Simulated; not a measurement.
A first try at a ladder of methods at one geometry of CH₇ISi₂, SMILES C[SiH]([SiH3])I, using the Python package of the program (0.2.0).

The script, `methods.py`:
```python
"""CH7ISi2 at several levels of theory."""

import dft

GEOMETRY = """
C    -0.71400    1.44820   -0.16480
Si   -0.26860   -0.18830   -0.76710
Si    1.08370   -1.17050    0.77710
I    -2.21580   -1.53030   -1.09170
H    -1.29320    1.43890    0.76100
H    -1.42140    2.00230   -0.89980
H     0.13710    2.14140   -0.03350
H     0.46510   -0.05660   -2.08630
H     0.42850   -1.26750    2.14520
H     2.34070   -0.34440    1.00830
H     1.52330   -2.53020    0.37220
"""


def main() -> None:
    mol = dft.Crystal.molecule()
    for line in GEOMETRY.strip().splitlines():
        symbol, *xyz = line.split()
        mol = mol.atom(symbol, [float(v) for v in xyz])

    calculation = mol.calculation().basis(gaussian="def2-SVP")

    methods = ["mp2", "ccsd", "ccsd_t"]
    reports = [calculation.correlation(m).run().report() for m in methods]
    print(f"Hartree-Fock reference {reports[0]['reference_energy_ev'] / 27.211386246:.6f} Ha")
    best = reports[-1]["free_energy_ev"] - reports[-1]["reference_energy_ev"]
    for method, each in zip(methods, reports):
        gained = each["free_energy_ev"] - each["reference_energy_ev"]
        print(f"{method:8s} total {each['free_energy_ev'] / 27.211386246:.6f} Ha  correlation {gained:9.4f} eV  ({100 * gained / best:.1f} % of the last)")


if __name__ == "__main__":
    main()
```

`python methods.py` gives:
```text
Traceback (most recent call last):
  File "methods.py", line 38, in <module>
    main()
    ~~~~^^
  File "methods.py", line 29, in main
    reports = [calculation.correlation(m).run().report() for m in methods]
               ~~~~~~~~~~~~~~~~~~~~~~~~~~~~~~~~~~~~~~~^^
TypeError: 'dict' object is not callable
```

Why does it end like this?

The fault: report is a dict, not a method. Mended:

Script `methods.py`:
```python
"""CH7ISi2 at several levels of theory."""

import dft

GEOMETRY = """
C    -0.71400    1.44820   -0.16480
Si   -0.26860   -0.18830   -0.76710
Si    1.08370   -1.17050    0.77710
I    -2.21580   -1.53030   -1.09170
H    -1.29320    1.43890    0.76100
H    -1.42140    2.00230   -0.89980
H     0.13710    2.14140   -0.03350
H     0.46510   -0.05660   -2.08630
H     0.42850   -1.26750    2.14520
H     2.34070   -0.34440    1.00830
H     1.52330   -2.53020    0.37220
"""


def main() -> None:
    mol = dft.Crystal.molecule()
    for line in GEOMETRY.strip().splitlines():
        symbol, *xyz = line.split()
        mol = mol.atom(symbol, [float(v) for v in xyz])

    calculation = mol.calculation().basis(gaussian="def2-SVP")

    methods = ["mp2", "ccsd", "ccsd_t"]
    reports = [calculation.correlation(m).run().report for m in methods]
    print(f"Hartree-Fock reference {reports[0]['reference_energy_ev'] / 27.211386246:.6f} Ha")
    best = reports[-1]["free_energy_ev"] - reports[-1]["reference_energy_ev"]
    for method, each in zip(methods, reports):
        gained = each["free_energy_ev"] - each["reference_energy_ev"]
        print(f"{method:8s} total {each['free_energy_ev'] / 27.211386246:.6f} Ha  correlation {gained:9.4f} eV  ({100 * gained / best:.1f} % of the last)")


if __name__ == "__main__":
    main()
```

After the fix:

```console
$ python methods.py
Hartree-Fock reference -916.283125 Ha
mp2      total -916.751813 Ha  correlation  -12.7536 eV  (86.2 % of the last)
ccsd     total -916.812221 Ha  correlation  -14.3974 eV  (97.3 % of the last)
ccsd_t   total -916.826690 Ha  correlation  -14.7911 eV  (100.0 % of the last)
```

Notes:
- Total energies depend on the basis set; only differences at equal settings carry meaning.
- The geometry is a force-field or estimated start, not a minimum of this method, and the basis set is short of its limit. A lower total doesn't mark the better method: functionals have no common bound, and MP2 and coupled cluster aren't variational.
- def2 sets replace the cores of elements past krypton by effective core potentials.
- Inner cores stay frozen; a filled d shell under the valence of the heavier atoms is correlated with it.
- It ran for 39 s on 1 thread of Arm Neoverse V1 (shared host), peak memory 0.6 GiB.
